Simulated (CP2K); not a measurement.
**CBrClF2 (SMILES FC(F)(Cl)Br) at HF/STO-3G**

Aim: the energy change on altering one bond length of CBrClF2 at HF/STO-3G, from 2 runs. 

The results are computed with CP2K 2026.2.

9 further runs of the same task are left out: 6 that didn't finish, 3 set aside as unsound or not needed.

## Step 1: The structure to begin with

The species is CBrClF2 (5 atoms), meant as a singlet with charge 0. As SMILES, `FC(F)(Cl)Br`. The shape is that of a PBE0-D4/def2-TZVP optimisation.

Bond lengths: F1–C2 1.325 Å, C2–F3 1.325 Å, C2–Cl4 1.755 Å, C2–Br5 1.936 Å. Angles: F1–C2–F3 108.1°, F1–C2–Cl4 109.5°, F1–C2–Br5 109.1°, F3–C2–Cl4 109.5°, F3–C2–Br5 109.1°, Cl4–C2–Br5 111.6°.

## Step 2: A single-point energy at HF/STO-3G

qs.inp

```
&GLOBAL
  PROJECT qs
  RUN_TYPE ENERGY
  PRINT_LEVEL MEDIUM
&END GLOBAL

&FORCE_EVAL
  METHOD Quickstep
  &DFT
    BASIS_SET_FILE_NAME ./sto_3g.basis
    POTENTIAL_FILE_NAME POTENTIAL
    CHARGE 0
    MULTIPLICITY 1
    &QS
      METHOD GAPW
      EPS_DEFAULT 1.0E-10
    &END QS
    &MGRID
      CUTOFF 280
      REL_CUTOFF 50
      NGRIDS 4
    &END MGRID
    &POISSON
      PERIODIC NONE
      POISSON_SOLVER MULTIPOLE
    &END POISSON
    &SCF
      SCF_GUESS ATOMIC
      EPS_SCF 1.0E-06
      MAX_SCF 40
      &OT ON
        MINIMIZER DIIS
        PRECONDITIONER FULL_ALL
      &END OT
      &OUTER_SCF
        EPS_SCF 1.0E-06
        MAX_SCF 5
      &END OUTER_SCF
    &END SCF
    &XC
      &XC_FUNCTIONAL NONE
      &END XC_FUNCTIONAL
      &HF
        FRACTION 1
        &SCREENING
          EPS_SCHWARZ 1.0E-10
          SCREEN_ON_INITIAL_P F
        &END SCREENING
        &INTERACTION_POTENTIAL
          POTENTIAL_TYPE COULOMB
        &END INTERACTION_POTENTIAL
        &MEMORY
          MAX_MEMORY 1050
        &END MEMORY
      &END HF
    &END XC
    &PRINT
      &MOMENTS
        PERIODIC F
        REFERENCE COM
        MAX_MOMENT 1
      &END MOMENTS
      &MO_CUBES
        NLUMO 5
        NHOMO -1
        WRITE_CUBE F
      &END MO_CUBES
      &LOWDIN ON
      &END LOWDIN
      &HIRSHFELD OFF
      &END HIRSHFELD
    &END PRINT
  &END DFT
  &SUBSYS
    &CELL
      ABC [angstrom] 8.9 9.6 9.3
      PERIODIC NONE
    &END CELL
    &COORD
      UNIT bohr
      F     -2.0966511     0.0468652     1.5365363
      C     -0.0374166    -0.1645951     0.1268006
      F      1.5563784    -1.6960292     1.3046669
      Cl    -0.8405502    -1.4562230    -2.8200383
      Br     1.5125368     3.1308982    -0.2262002
    &END COORD
    &TOPOLOGY
      &CENTER_COORDINATES
      &END CENTER_COORDINATES
    &END TOPOLOGY
    &KIND F
      BASIS_SET STO-3G
      POTENTIAL ALL
      LEBEDEV_GRID 194
      RADIAL_GRID 100
    &END KIND
    &KIND C
      BASIS_SET STO-3G
      POTENTIAL ALL
      LEBEDEV_GRID 194
      RADIAL_GRID 100
    &END KIND
    &KIND Cl
      BASIS_SET STO-3G
      POTENTIAL ALL
      LEBEDEV_GRID 194
      RADIAL_GRID 100
    &END KIND
    &KIND Br
      BASIS_SET STO-3G
      POTENTIAL ALL
      LEBEDEV_GRID 194
      RADIAL_GRID 100
    &END KIND
  &END SUBSYS
&END FORCE_EVAL
```

The run is started by

```bash
$ OMP_NUM_THREADS=1 cp2k.psmp -i qs.inp > qs.out 2>&1
```

Log, cut to the lines that bear on the results:

```text
CP2K| version string:                                       CP2K version 2026.2
[...]
 GLOBAL| Method name                                                        CP2K
[...]
 GLOBAL| Run type                                                         ENERGY
[...]
 DFT| Spin restricted Kohn-Sham (RKS) calculation                            RKS
 DFT| Multiplicity                                                             1
[...]
 DFT| Charge                                                                   0
[...]
 QS| Method:                                                                GAPW
[...]
 QS| Density cutoff [a.u.]:                                                140.0
[...]
 QS| Relative density cutoff [a.u.]:                                        25.0
[...]
                             - Atoms:                                          5
[...]
                             - Spherical basis functions:                     42
[...]
 Number of electrons:                                                         76
[...]
     1 OT DIIS     0.15E+00    1.9     0.39986488     -3196.8781571216 -3.20E+03
[...]
     6 OT DIIS     0.15E+00    0.2     0.00000038     -3232.7201204456  4.25E-10
  *** SCF run converged in     6 steps ***
[...]
  Overlap energy of the core charge distribution:               0.00000018493394
  Self energy of the core charge distribution:              -1128.21419223135831
  Core Hamiltonian energy:                                  -2317.63813796459090
  Hartree energy:                                             116.86716127712211
  Exchange-correlation energy:                                  0.00000000000000
  Hartree-Fock Exchange energy:                              -143.82962241606589
[...]
                     Mulliken Population Analysis
 #  Atom  Element  Kind  Atomic population                           Net charge
       1     F        1          9.111437                             -0.111437
       2     C        2          5.684996                              0.315004
       3     F        1          9.111690                             -0.111690
       4     Cl       3         17.119739                             -0.119739
       5     Br       4         34.972138                              0.027862
 # Total charge                             76.000000                  0.000000
[...]
  Dipole moment [Debye]
    X=  0.1477773E+00 Y=  0.1954333E+00 Z=  0.8869280E+00  Total=      0.9201487
[...]
 HOMO - LUMO gap [eV] :   16.829844
 ENERGY| Total FORCE_EVAL ( QS ) energy [hartree]          -3232.720120445622797
[...]
```

Wall time 11 s (1 thread of Arm Neoverse V1, shared host); peak memory 0.43 GiB.

## Step 3: The distorted shape

qs.inp

```
&GLOBAL
    PROJECT_NAME qs
    RUN_TYPE ENERGY
    PRINT_LEVEL MEDIUM
&END

&FORCE_EVAL
    METHOD QS
    &DFT
        BASIS_SET_FILE_NAME ./sto_3g.basis
        POTENTIAL_FILE_NAME POTENTIAL
        CHARGE 0
        MULTIPLICITY 1
        &QS
            METHOD GAPW
            EPS_DEFAULT 1.0E-10
        &END
        ! real-space grids
        &MGRID
            CUTOFF 280
            REL_CUTOFF 50
            NGRIDS 4
        &END
        &POISSON
            PERIODIC NONE
            POISSON_SOLVER MULTIPOLE
        &END
        &SCF
            SCF_GUESS ATOMIC
            EPS_SCF 1.0E-07
            MAX_SCF 150
            ADDED_MOS 5
            &DIAGONALIZATION
                ALGORITHM STANDARD
            &END
            &MIXING
                METHOD DIRECT_P_MIXING
                ALPHA 0.4
            &END
        &END
        ! functional
        &XC
            &XC_FUNCTIONAL NONE
            &END
            ! exact exchange
            &HF
                FRACTION 1
                &SCREENING
                    EPS_SCHWARZ 1.0E-10
                    SCREEN_ON_INITIAL_P F
                &END
                &INTERACTION_POTENTIAL
                    POTENTIAL_TYPE COULOMB
                &END
                &MEMORY
                    MAX_MEMORY 1050
                &END
            &END
        &END
        ! extra output
        &PRINT
            &MOMENTS
                PERIODIC F
                REFERENCE COM
                MAX_MOMENT 1
            &END
            &MO ON
                ENERGIES T
                OCCUPATION_NUMBERS T
                NDIGITS 6
                &EACH
                    QS_SCF 0
                &END
                ADD_LAST NUMERIC
            &END
            &LOWDIN ON
            &END
            &HIRSHFELD OFF
            &END
        &END
    &END
    &SUBSYS
        &CELL
            ABC [angstrom] 9.3 9.6 9.5
            PERIODIC NONE
        &END
        &COORD
            F     -1.436393     0.058368     1.036888
            C     -0.019800    -0.087100     0.067100
            F      0.823600    -0.897500     0.690400
            Cl    -0.444800    -0.770600    -1.492300
            Br     0.800400     1.656800    -0.119700
        &END
        &TOPOLOGY
            &CENTER_COORDINATES
            &END
        &END
        &KIND F
            BASIS_SET STO-3G
            POTENTIAL ALL
            LEBEDEV_GRID 194
            RADIAL_GRID 100
        &END
        &KIND C
            BASIS_SET STO-3G
            POTENTIAL ALL
            LEBEDEV_GRID 194
            RADIAL_GRID 100
        &END
        &KIND Cl
            BASIS_SET STO-3G
            POTENTIAL ALL
            LEBEDEV_GRID 194
            RADIAL_GRID 100
        &END
        &KIND Br
            BASIS_SET STO-3G
            POTENTIAL ALL
            LEBEDEV_GRID 194
            RADIAL_GRID 100
        &END
    &END
&END
```

The run is started by

```bash
$ OMP_NUM_THREADS=1 cp2k.psmp -i qs.inp > qs.out 2>&1
```

Log, cut to the lines that bear on the results:

```text
CP2K| version string:                                       CP2K version 2026.2
[...]
 GLOBAL| Method name                                                        CP2K
[...]
 GLOBAL| Run type                                                         ENERGY
[...]
 DFT| Spin restricted Kohn-Sham (RKS) calculation                            RKS
 DFT| Multiplicity                                                             1
[...]
 DFT| Charge                                                                   0
[...]
 QS| Method:                                                                GAPW
[...]
 QS| Density cutoff [a.u.]:                                                140.0
[...]
 QS| Relative density cutoff [a.u.]:                                        25.0
[...]
                             - Atoms:                                          5
[...]
                             - Spherical basis functions:                     42
[...]
 Number of electrons:                                                         76
[...]
     1 P_Mix/Diag. 0.40E+00    1.9     1.25247508     -3232.2253095558 -3.23E+03
[...]
    19 DIIS/Diag.  0.50E-07    0.2     0.00000004     -3232.6490056433  9.09E-13
  *** SCF run converged in    19 steps ***
[...]
  Overlap energy of the core charge distribution:               0.00000015972427
  Self energy of the core charge distribution:              -1128.21419223135831
  Core Hamiltonian energy:                                  -2317.86634896710029
  Hartree energy:                                             117.05510598508327
  Exchange-correlation energy:                                  0.00000000000000
  Hartree-Fock Exchange energy:                              -143.67855279097773
[...]
                     Mulliken Population Analysis
 #  Atom  Element  Kind  Atomic population                           Net charge
       1     F        1          9.073232                             -0.073232
       2     C        2          5.784432                              0.215568
       3     F        1          9.094872                             -0.094872
       4     Cl       3         17.099683                             -0.099683
       5     Br       4         34.947781                              0.052219
 # Total charge                             76.000000                 -0.000000
[...]
 ENERGY| Total FORCE_EVAL ( QS ) energy [hartree]          -3232.649005643263536
[...]
```

Wall time 6.3 s (1 thread of Arm Neoverse V1, shared host); peak memory 0.45 GiB.

## Step 4: What came out

At HF/STO-3G:

| quantity | value |
| --- | --- |
| first shape: total energy | -3232.72012 Eh |
| first shape: dipole moment | 0.92 D |
| first shape: HOMO energy | -9.64 eV |
| first shape: LUMO energy | 7.19 eV |
| first shape: HOMO–LUMO gap | 16.83 eV |
| distorted shape: total energy | -3232.64901 Eh |
| distorted shape: dipole moment | 0.82 D |
| distorted shape: HOMO energy | -9.68 eV |
| distorted shape: LUMO energy | 6.38 eV |
| distorted shape: HOMO–LUMO gap | 16.06 eV |
| energy change with the F1–C2 bond stretched from 1.325 to 1.723 Å | 1.935 eV |

With the F1–C2 bond stretched from 1.325 to 1.723 Å the energy rises by 1.94 eV (45 kcal/mol). The first shape isn't relaxed at this level, so the change isn't measured from a minimum. The minimal basis adds a large error of its own.
